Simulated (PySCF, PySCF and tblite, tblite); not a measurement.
# C5H6ClF2+: a path driven as rotation about a bond, and NMR exchange

How fast is rotation about a bond in C5H6ClF2+ (`C=C[CH+]CC(F)(F)Cl`), and when do the exchanging lines merge?

Programs: PySCF 2.14.0 with density-fitted response routines of our own, and tblite 0.8.0. All values are computed, except where a source is named. Atoms count from 0 throughout.

### 1 The starting structure

14 atoms, charge 1, multiplicity 1; geometry from: force field or distance geometry start.

Bonds of the start (Å): C0–C1 1.35, C0–H8 1.08, C0–H9 1.09, C1–C2 1.43, C1–H10 1.08, C2–C3 1.52, C2–H11 1.09, C3–C4 1.54, C3–H12 1.08, C3–H13 1.09, C4–Cl7 1.77, C4–F5 1.35, C4–F6 1.36.

### 2 GFN2-xTB relaxation, start minimum

What the job is given:

```
{"job": {"xc": "GFN2-xTB", "basis": "xTB", "kind": "relax"}, "charge": 1, "multiplicity": 1}
C      2.625600    -0.859400     0.150600
C      1.541700    -0.187600    -0.305700
C      0.354600    -0.052800     0.485400
C     -0.814500     0.772700    -0.035900
C     -2.174900     0.129800     0.281700
F     -2.323600    -0.053000     1.609400
F     -2.264600    -1.088800    -0.309100
Cl    -3.492500     1.159600    -0.312400
H      3.512600    -0.948800    -0.462100
H      2.635800    -1.329500     1.133400
H      1.575100     0.258500    -1.286600
H      0.298100    -0.461100     1.489900
H     -0.721800     0.909700    -1.100300
H     -0.752400     1.750300     0.446900
```

Run with:

```
> OMP_NUM_THREADS=1 python ens_run.py task.json out
```

One launch serves the whole session.

The log of the run:

```text
step      E/eV     max force
  0    -740.97349    2.382
  1    -741.08485    0.741
  2    -741.10470    0.446
  3    -741.11510    0.243
  4    -741.12055    0.178
  5    -741.12362    0.138
  6    -741.12604    0.122
  7    -741.12839    0.105
  8    -741.13028    0.110
  9    -741.13189    0.122
 10    -741.13372    0.136
 11    -741.13586    0.126
 12    -741.13786    0.111
 13    -741.13936    0.104
 14    -741.14064    0.098
 15    -741.14217    0.095
 16    -741.14392    0.115
 17    -741.14550    0.101
 18    -741.14688    0.100
 19    -741.14820    0.114
 20    -741.14942    0.098
 21    -741.15037    0.086
 22    -741.15091    0.063
 23    -741.15120    0.047
 24    -741.15141    0.036
 25    -741.15160    0.033
 26    -741.15178    0.030
 27    -741.15194    0.033
 28    -741.15209    0.026
 29    -741.15224    0.030
 30    -741.15238    0.038
 31    -741.15253    0.043
 32    -741.15270    0.043
 33    -741.15290    0.035
 34    -741.15313    0.040
 35    -741.15340    0.041
 36    -741.15372    0.046
 37    -741.15409    0.053
 38    -741.15453    0.053
 39    -741.15503    0.056
 40    -741.15564    0.070
 41    -741.15634    0.066
 42    -741.15698    0.059
 43    -741.15741    0.042
 44    -741.15767    0.037
 45    -741.15783    0.027
 46    -741.15793    0.022
 47    -741.15804    0.022
 48    -741.15816    0.031
 49    -741.15827    0.032
 50    -741.15835    0.022
 51    -741.15840    0.022
 52    -741.15845    0.021
 53    -741.15852    0.033
 54    -741.15861    0.037
 55    -741.15869    0.025
 56    -741.15875    0.018
 57    -741.15882    0.022
 58    -741.15891    0.035
 59    -741.15904    0.040
 60    -741.15917    0.030
 61    -741.15931    0.028
 62    -741.15947    0.033
 63    -741.15967    0.044
 64    -741.15988    0.042
 65    -741.16006    0.031
 66    -741.16020    0.030
 67    -741.16035    0.039
 68    -741.16054    0.049
 69    -741.16072    0.040
 70    -741.16082    0.025
 71    -741.16090    0.025
 72    -741.16097    0.022
 73    -741.16105    0.022
 74    -741.16113    0.022
 75    -741.16123    0.027
 76    -741.16132    0.030
 77    -741.16142    0.032
 78    -741.16150    0.021
 79    -741.16155    0.015
 80    -741.16159    0.018
 81    -741.16163    0.024
 82    -741.16167    0.024
 83    -741.16171    0.017
 84    -741.16175    0.016
 85    -741.16177    0.015
 86    -741.16180    0.015
 87    -741.16182    0.013
 88    -741.16184    0.014
 89    -741.16186    0.015
 90    -741.16190    0.016
 91    -741.16196    0.023
 92    -741.16203    0.026
 93    -741.16212    0.025
 94    -741.16220    0.023
 95    -741.16228    0.025
 96    -741.16238    0.027
 97    -741.16247    0.026
 98    -741.16254    0.023
 99    -741.16258    0.019
100    -741.16262    0.017
101    -741.16267    0.018
102    -741.16270    0.023
103    -741.16275    0.021
104    -741.16279    0.015
105    -741.16283    0.014
106    -741.16285    0.012
107    -741.16288    0.013
108    -741.16289    0.011
109    -741.16291    0.010
110    -741.16293    0.011
111    -741.16294    0.010
112    -741.16295    0.007
113    -741.16296    0.006
114    -741.16296    0.004
115    -741.16296    0.003
```

Relaxing gained 0.189 eV and moved the atoms by 0.29 Å on average (rms).

### 3 Relaxed scan, rotation

What the job is given:

```
{"job": {"xc": "GFN2-xTB", "basis": "xTB", "coordinate": [["t", [0, 1, 2, 3], 0.25], ["t", [0, 1, 2, 11], 0.25], ["t", [10, 1, 2, 3], 0.25], ["t", [10, 1, 2, 11], 0.25]], "kind": "drive"}, "charge": 1, "multiplicity": 1}
C      2.480235    -0.959550     0.157004
C      1.437632    -0.229610    -0.334449
C      0.401027     0.199050     0.491592
C     -0.757259     0.941788     0.032255
C     -2.044193     0.049082     0.221655
F     -2.178517    -0.273008     1.506965
F     -1.877179    -1.093285    -0.450430
Cl    -3.484748     0.895024    -0.372218
H      3.281000    -1.298488    -0.485114
H      2.546831    -1.224553     1.203760
H      1.407424     0.026389    -1.387130
H      0.421657    -0.084632     1.541745
H     -0.699200     1.239412    -1.015581
H     -0.935387     1.811908     0.675137
```

The log of the run:

```text
point  coordinate     E/eV
  0     14.600     -741.13255
  1     29.100     -741.04691
  2     43.700     -740.91296
  3     58.700     -740.74994
  4     74.100     -740.60540
  5     90.200     -740.54315
  6    106.100     -740.61957
  7    121.500     -740.78643
  8    136.200     -740.93283
  9    150.600     -741.02394
 10    165.200     -741.05411
 11    180.100     -741.05078
```

The highest point is number 5, 13.6 kcal/mol above the first.

### 4 Nudged elastic band, leg 1

Changed since step 3:

```diff
@@ -1,2 +1,2 @@
-{"job": {"xc": "GFN2-xTB", "basis": "xTB", "coordinate": [["t", [0, 1, 2, 3], 0.25], ["t", [0, 1, 2, 11], 0.25], ["t", [10, 1, 2, 3], 0.25], ["t", [10, 1, 2, 11], 0.25]], "kind": "drive"}, "charge": 1, "multiplicity": 1}
+{"job": {"xc": "GFN2-xTB", "basis": "xTB", "kind": "neb"}, "charge": 1, "multiplicity": 1}
 C      2.480235    -0.959550     0.157004
```

The log of the run:

```text
image   E - E0 / eV
  0       0.0000
  1       0.0978
  2       0.3616
  3       0.6240
  4       0.2442
  5       0.1080
  6       0.0986
```

The highest point is number 3, 14.4 kcal/mol above the first.

### 5 Saddle search, leg 1

What the job is given:

```
{"job": {"xc": "GFN2-xTB", "basis": "xTB", "kind": "saddle"}, "charge": 1, "multiplicity": 1}
C      1.986483    -1.282923    -0.219002
C      1.517531    -0.056168    -0.143481
C      0.489919     0.696083     0.455577
C     -0.776125     1.022511    -0.176695
C     -1.785484    -0.151281     0.181293
F     -1.874458    -0.283215     1.501893
F     -1.302293    -1.299353    -0.295337
Cl    -3.378405     0.191939    -0.514691
H      2.884027    -1.528023    -0.760092
H      1.458375    -2.103432     0.242474
H      2.070140     0.751315    -0.672845
H      0.668208     1.084419     1.459064
H     -0.731585     1.020108    -1.267896
H     -1.226334     1.938019     0.209739
```

The log of the run:

```text
step      E/eV     max force
  0    -740.53900   0.0556
  1    -740.54253   0.0935
  2    -740.54479   0.1312
  3    -740.54624   0.0295
  4    -740.54520   0.2644
  5    -740.54666   0.0690
  6    -740.54655   0.0144
  7    -740.54682   0.0114
  8    -740.54710   0.0091
  9    -740.54730   0.0178
 10    -740.54736   0.0055
 11    -740.54736   0.0010
lowest wavenumbers (cm-1): -463.6 30.2 55.1 172.0 210.8 262.2
```

Point group C1; 1 imaginary mode, 464i cm⁻¹, carried by H10, H11. Steps downhill from it reached both ends.

### 6 Shieldings, start: PBE0/pcSseg-1

What the job is given:

```
{"job": {"kind": "nmr", "xc": "PBE0", "basis": "pcSseg-1", "pop": false}, "charge": 1, "multiplicity": 1}
C      2.480235    -0.959550     0.157004
C      1.437632    -0.229610    -0.334449
C      0.401027     0.199050     0.491592
C     -0.757259     0.941788     0.032255
C     -2.044193     0.049082     0.221655
F     -2.178517    -0.273008     1.506965
F     -1.877179    -1.093285    -0.450430
Cl    -3.484748     0.895024    -0.372218
H      3.281000    -1.298488    -0.485114
H      2.546831    -1.224553     1.203760
H      1.407424     0.026389    -1.387130
H      0.421657    -0.084632     1.541745
H     -0.699200     1.239412    -1.015581
H     -0.935387     1.811908     0.675137
```

The log of the run:

```text
coarse grid: 12952 points
cycle   1  E = -852.8497892591  dE =  1.418e+00  |g| = 8.307e-01  |ddm| = 3.307e+00
cycle   2  E = -852.6465945831  dE =  2.032e-01  |g| = 1.384e+00  |ddm| = 1.472e+00
cycle   3  E = -852.9853852400  dE = -3.388e-01  |g| = 1.075e-01  |ddm| = 8.868e-01
cycle   4  E = -852.9864466096  dE = -1.061e-03  |g| = 8.820e-02  |ddm| = 1.591e-01
cycle   5  E = -852.9886209948  dE = -2.174e-03  |g| = 1.938e-02  |ddm| = 7.685e-02
cycle   6  E = -852.9887129732  dE = -9.198e-05  |g| = 3.095e-03  |ddm| = 1.721e-02
cycle   7  E = -852.9887151734  dE = -2.200e-06  |g| = 4.893e-04  |ddm| = 2.694e-03
final grid: 123232 points
cycle   8  E = -853.0487170406  dE = -5.060e-05  |g| = 7.337e-03  |ddm| = 2.890e-02
cycle   9  E = -853.0487145199  dE =  2.521e-06  |g| = 8.524e-03  |ddm| = 1.093e-02
cycle  10  E = -853.0487285272  dE = -1.401e-05  |g| = 1.329e-03  |ddm| = 5.785e-03
cycle  11  E = -853.0487287940  dE = -2.668e-07  |g| = 2.812e-04  |ddm| = 9.847e-04
cycle  12  E = -853.0487288104  dE = -1.644e-08  |g| = 8.509e-05  |ddm| = 2.843e-04
cycle  13  E = -853.0487288118  dE = -1.427e-09  |g| = 3.984e-05  |ddm| = 9.914e-05
cycle  14  E = -853.0487288123  dE = -4.088e-10  |g| = 1.126e-05  |ddm| = 4.093e-05
converged SCF energy = -853.0487288123

GIAO shielding tensors (ppm)
atom      isotropic    diamagn.    paramagn.     s11        s22        s33       span
  0 C      -35.588     253.079    -288.667   -153.291   -113.897    160.425    313.716
  1 C       31.561     256.427    -224.866    -72.055      7.501    159.236    231.291
  2 C      -64.627     258.264    -322.892   -190.156   -152.917    149.191    339.347
  3 C      118.140     252.220    -134.081     78.626    121.580    154.213     75.587
  4 C       44.777     238.380    -193.604     32.055     42.471     59.805     27.750
  5 F      215.146     473.170    -258.023    152.539    221.841    271.058    118.519
  6 F      197.457     475.684    -278.227    145.135    171.293    275.943    130.808
  7 Cl     444.411    1143.306    -698.895    169.231    194.958    969.045    799.814
  8 H       21.725      26.085      -4.360     16.091     23.000     26.084      9.993
  9 H       22.292      27.977      -5.685     15.702     23.815     27.360     11.657
 10 H       23.103      30.760      -7.657     19.679     22.082     27.548      7.869
 11 H       21.436      31.823     -10.387     13.137     22.508     28.665     15.528
 12 H       27.038      30.176      -3.138     23.760     27.148     30.206      6.446
 13 H       26.698      28.020      -1.322     24.571     25.522     30.002      5.430
```

It took 22 s on 1 thread of Arm Neoverse V2, shared host; peak memory 0.95 GiB.

In short: HOMO -13.37 eV, LUMO -9.78 eV.

### 7 Shieldings, saddle of leg 1: PBE0/pcSseg-1

What the job is given:

```
{"job": {"kind": "nmr", "xc": "PBE0", "basis": "pcSseg-1", "pop": false}, "charge": 1, "multiplicity": 1}
C      2.064433    -1.243328    -0.333469
C      1.566454    -0.044526    -0.125261
C      0.464063     0.594292     0.472015
C     -0.757854     0.942272    -0.228416
C     -1.859946    -0.087484     0.265272
F     -2.012243     0.017717     1.582087
F     -1.437161    -1.328491     0.015495
Cl    -3.391319     0.219018    -0.571008
H      3.003947    -1.401009    -0.834422
H      1.524964    -2.123819    -0.017737
H      2.136123     0.837139    -0.494660
H      0.532582     0.864092     1.527012
H     -0.688079     0.829504    -1.311365
H     -1.145963     1.924622     0.054457
```

The log of the run:

```text
coarse grid: 12952 points
cycle   1  E = -852.7677620486  dE =  1.536e+00  |g| = 9.062e-01  |ddm| = 3.335e+00
cycle   2  E = -852.3839783223  dE =  3.838e-01  |g| = 1.648e+00  |ddm| = 1.922e+00
cycle   3  E = -852.9377823185  dE = -5.538e-01  |g| = 1.672e-01  |ddm| = 1.344e+00
cycle   4  E = -852.9428580703  dE = -5.076e-03  |g| = 9.131e-02  |ddm| = 2.533e-01
cycle   5  E = -852.9448380160  dE = -1.980e-03  |g| = 2.827e-02  |ddm| = 9.113e-02
cycle   6  E = -852.9450303498  dE = -1.923e-04  |g| = 5.365e-03  |ddm| = 2.611e-02
cycle   7  E = -852.9450371509  dE = -6.801e-06  |g| = 1.733e-03  |ddm| = 5.518e-03
final grid: 123232 points
cycle   8  E = -853.0045958703  dE = -4.536e-05  |g| = 6.963e-03  |ddm| = 2.516e-02
cycle   9  E = -853.0045911843  dE =  4.686e-06  |g| = 8.523e-03  |ddm| = 1.073e-02
cycle  10  E = -853.0046064111  dE = -1.523e-05  |g| = 1.419e-03  |ddm| = 6.205e-03
cycle  11  E = -853.0046067755  dE = -3.643e-07  |g| = 3.331e-04  |ddm| = 1.251e-03
cycle  12  E = -853.0046068031  dE = -2.761e-08  |g| = 1.160e-04  |ddm| = 3.853e-04
cycle  13  E = -853.0046068074  dE = -4.311e-09  |g| = 4.865e-05  |ddm| = 1.679e-04
cycle  14  E = -853.0046068084  dE = -1.041e-09  |g| = 1.324e-05  |ddm| = 6.732e-05
cycle  15  E = -853.0046068086  dE = -2.210e-10  |g| = 6.157e-06  |ddm| = 4.131e-05
converged SCF energy = -853.0046068086

GIAO shielding tensors (ppm)
atom      isotropic    diamagn.    paramagn.     s11        s22        s33       span
  0 C       67.677     253.357    -185.680    -31.559     56.575    178.016    209.575
  1 C       20.345     263.970    -243.625    -51.613     39.259     73.389    125.002
  2 C     -146.318     258.896    -405.214   -319.805   -270.089    150.941    470.747
  3 C      108.070     254.769    -146.699     53.133    114.004    157.073    103.939
  4 C       40.378     238.898    -198.520     30.485     31.982     58.667     28.182
  5 F      191.359     473.304    -281.944    141.338    163.741    268.999    127.661
  6 F      180.352     476.738    -296.386    117.126    146.046    277.883    160.756
  7 Cl     354.914    1143.542    -788.627     33.308     86.990    944.445    911.138
  8 H       25.163      25.968      -0.805     23.059     24.407     28.023      4.964
  9 H       25.127      29.951      -4.823     22.805     24.097     28.480      5.675
 10 H       24.214      26.582      -2.368     22.522     24.052     26.069      3.548
 11 H       18.593      29.527     -10.933      7.167     21.829     26.785     19.618
 12 H       26.418      30.456      -4.038     23.163     26.723     29.368      6.205
 13 H       25.903      28.531      -2.628     23.954     24.529     29.226      5.272
```

Run time: 23 s. Hardware: 1 thread of Arm Neoverse V2, shared host; peak memory 0.76 GiB.

Key values: HOMO -13.61 eV, LUMO -9.90 eV.

### 8 Shieldings, end: PBE0/pcSseg-1

What the job is given:

```
{"job": {"kind": "nmr", "xc": "PBE0", "basis": "pcSseg-1", "pop": false}, "charge": 1, "multiplicity": 1}
C      1.644467    -1.040789    -0.490405
C      1.599298     0.013909     0.374124
C      0.556186     0.939040     0.448000
C     -0.725121     0.827997    -0.236402
C     -1.619546    -0.228818     0.526522
F     -1.721554     0.110368     1.807798
F     -1.006786    -1.419082     0.485867
Cl    -3.225399    -0.339223    -0.216743
H      2.420063    -1.788874    -0.404082
H      0.945221    -1.171356    -1.303965
H      2.413633     0.138454     1.079885
H      0.662883     1.749622     1.163457
H     -0.635109     0.438111    -1.252853
H     -1.275399     1.769543    -0.225973
```

The log of the run:

```text
coarse grid: 12952 points
cycle   1  E = -852.8425503996  dE =  1.421e+00  |g| = 8.328e-01  |ddm| = 3.320e+00
cycle   2  E = -852.6318292083  dE =  2.107e-01  |g| = 1.399e+00  |ddm| = 1.460e+00
cycle   3  E = -852.9788880291  dE = -3.471e-01  |g| = 1.124e-01  |ddm| = 8.912e-01
cycle   4  E = -852.9800240649  dE = -1.136e-03  |g| = 9.278e-02  |ddm| = 1.615e-01
cycle   5  E = -852.9824228485  dE = -2.399e-03  |g| = 2.105e-02  |ddm| = 8.022e-02
cycle   6  E = -852.9825309640  dE = -1.081e-04  |g| = 2.884e-03  |ddm| = 1.846e-02
cycle   7  E = -852.9825327785  dE = -1.814e-06  |g| = 5.329e-04  |ddm| = 2.486e-03
final grid: 123232 points
cycle   8  E = -853.0421951629  dE = -5.239e-05  |g| = 7.426e-03  |ddm| = 3.016e-02
cycle   9  E = -853.0421924125  dE =  2.750e-06  |g| = 8.597e-03  |ddm| = 1.127e-02
cycle  10  E = -853.0422070949  dE = -1.468e-05  |g| = 1.379e-03  |ddm| = 6.062e-03
cycle  11  E = -853.0422073804  dE = -2.855e-07  |g| = 3.070e-04  |ddm| = 1.069e-03
cycle  12  E = -853.0422073998  dE = -1.938e-08  |g| = 8.674e-05  |ddm| = 2.796e-04
cycle  13  E = -853.0422074011  dE = -1.315e-09  |g| = 4.687e-05  |ddm| = 1.017e-04
cycle  14  E = -853.0422074017  dE = -5.809e-10  |g| = 1.193e-05  |ddm| = 4.435e-05
converged SCF energy = -853.0422074017

GIAO shielding tensors (ppm)
atom      isotropic    diamagn.    paramagn.     s11        s22        s33       span
  0 C      -30.246     256.024    -286.270   -146.028   -118.640    173.931    319.959
  1 C       33.167     256.423    -223.256    -75.847      7.826    167.523    243.370
  2 C      -57.271     256.554    -313.825   -190.664   -142.702    161.553    352.216
  3 C      125.876     254.836    -128.960     78.796    125.153    173.678     94.882
  4 C       49.316     239.060    -189.744     32.382     49.063     66.504     34.123
  5 F      208.482     472.606    -264.124    152.183    188.158    285.105    132.922
  6 F      226.265     476.248    -249.983    150.791    234.212    293.792    143.001
  7 Cl     466.650    1143.996    -677.346    129.855    272.603    997.492    867.637
  8 H       21.915      26.600      -4.684     17.214     23.172     25.360      8.146
  9 H       22.041      30.569      -8.528     14.403     22.940     28.779     14.376
 10 H       22.810      28.245      -5.434     20.694     22.418     25.318      4.624
 11 H       21.240      29.326      -8.086     14.791     21.331     27.597     12.805
 12 H       27.402      30.948      -3.546     24.256     26.801     31.148      6.892
 13 H       26.436      28.670      -2.234     23.477     25.794     30.038      6.561
```

Wall time 22 s (1 thread of Arm Neoverse V2, shared host); peak memory 0.76 GiB.

This run: HOMO -13.55 eV, LUMO -9.86 eV.

### 9 Barriers, rates and exchange

What the job is given:

```
{"job": {"smiles": "C=C[CH+]CC(F)(F)Cl", "charge": 1, "mult": 1, "motion": "rotation", "what": "allyl or dienyl ion", "atoms": [1, 2], "drives": [{"terms": [["t", [0, 1, 2, 3], 0.25], ["t", [0, 1, 2, 11], 0.25], ["t", [10, 1, 2, 3], 0.25], ["t", [10, 1, 2, 11], 0.25]], "by": 180, "n": 12}], "study": "path", "level": {"kind": "nmr", "xc": "PBE0", "basis": "pcSseg-1"}, "fields": [80, 300, 400], "first": 5, "seed": 734, "kind": "path"}, "charge": 1, "multiplicity": 1}
C      2.480235    -0.959550     0.157004
C      1.437632    -0.229610    -0.334449
C      0.401027     0.199050     0.491592
C     -0.757259     0.941788     0.032255
C     -2.044193     0.049082     0.221655
F     -2.178517    -0.273008     1.506965
F     -1.877179    -1.093285    -0.450430
Cl    -3.484748     0.895024    -0.372218
H      3.281000    -1.298488    -0.485114
H      2.546831    -1.224553     1.203760
H      1.407424     0.026389    -1.387130
H      0.421657    -0.084632     1.541745
H     -0.699200     1.239412    -1.015581
H     -0.935387     1.811908     0.675137
```

The log of the run:

```text
stationary points (kcal/mol above the start)
  n  kind          group   xTB      DFT    lowest mode
  0  minimum      C1       0.00     0.00      28.6
  1  saddle       C1      14.20    27.55    -463.6
  2  minimum      C1       2.27     3.59      40.4

GFN2-xTB energies: T/K, barrier G, reaction G (kcal/mol), k forward, k back (1/s)
 150.00    12.61     2.54   1.31e-06     0.0066
 200.00    12.67     2.57     0.0603       39.2
 250.00    12.72     2.61       39.2   7.45e+03
 298.15    12.79     2.64   2.64e+03   2.26e+05
 350.00    12.85     2.66   6.86e+04   3.16e+06
 400.00    12.92     2.69   7.24e+05   2.13e+07
 500.00    13.07     2.74   2.01e+07   3.16e+08

PBE0/pcSseg-1 + D3(BJ) energies: T/K, barrier G, reaction G (kcal/mol), k forward, k back (1/s)
 150.00    25.97     3.86   4.54e-26   1.88e-20
 200.00    26.02     3.89   1.53e-16   2.72e-12
 250.00    26.08     3.92   8.26e-11   2.22e-07
 298.15    26.14     3.95   4.27e-07   0.000336
 350.00    26.21     3.98   0.000313     0.0957
 400.00    26.28     4.01     0.0364       5.63
 500.00    26.43     4.05       29.2   1.73e+03
```

Barriers by level (kcal/mol; entropies in cal/(mol K)). Zero-point and thermal terms come from xTB in every row. ΔG‡ leaves symmetry out; the rate counts one path; effective ΔG‡, where given, is the barrier that would give that rate by Eyring's equation alone:

```csv
level,ΔE‡,with zero-point,ΔH‡,ΔS‡,ΔG‡ (298 K),ΔE of reaction,k at 298 K (1/s),effective ΔG‡
GFN2-xTB,14.20,12.51,12.29,-1.7,12.79,2.27,2.6e+03,12.79
PBE0/pcSseg-1 + D3(BJ),27.55,25.87,25.65,-1.7,26.14,3.59,4.3e-07,26.14
```

Sites that the driver pairs across this motion, and where their lines would merge (no couplings; faster rotations or exchange between molecules can average them sooner):

```csv
nucleus,sites: shielding (ppm),proton frequency (MHz),spread (Hz),coalescence (K),lines at 298 K
19F,F6: 197.5; F6 (end): 226.3,400,10847,not given,–
19F,F5: 215.1; F5 (end): 208.5,400,2509,not given,–
13C,C3: 118.1; C3 (end): 125.9,400,778,not given,–
13C,C2: -64.6; C2 (end): -57.3,400,740,not given,–
13C,C0: -35.6; C0 (end): -30.2,400,537,not given,–
13C,C4: 44.8; C4 (end): 49.3,400,457,not given,–
13C,C1: 31.6; C1 (end): 33.2,400,162,not given,–
1H,H12: 27.04; H12 (end): 27.40,400,146,not given,–
```

A dash: the driver gave no coalescence for this row (it judged the minor form too scarce).

Rows that set an atom against itself at the end compare its shielding in the two forms.

(Part 1 of 2 ends here.)
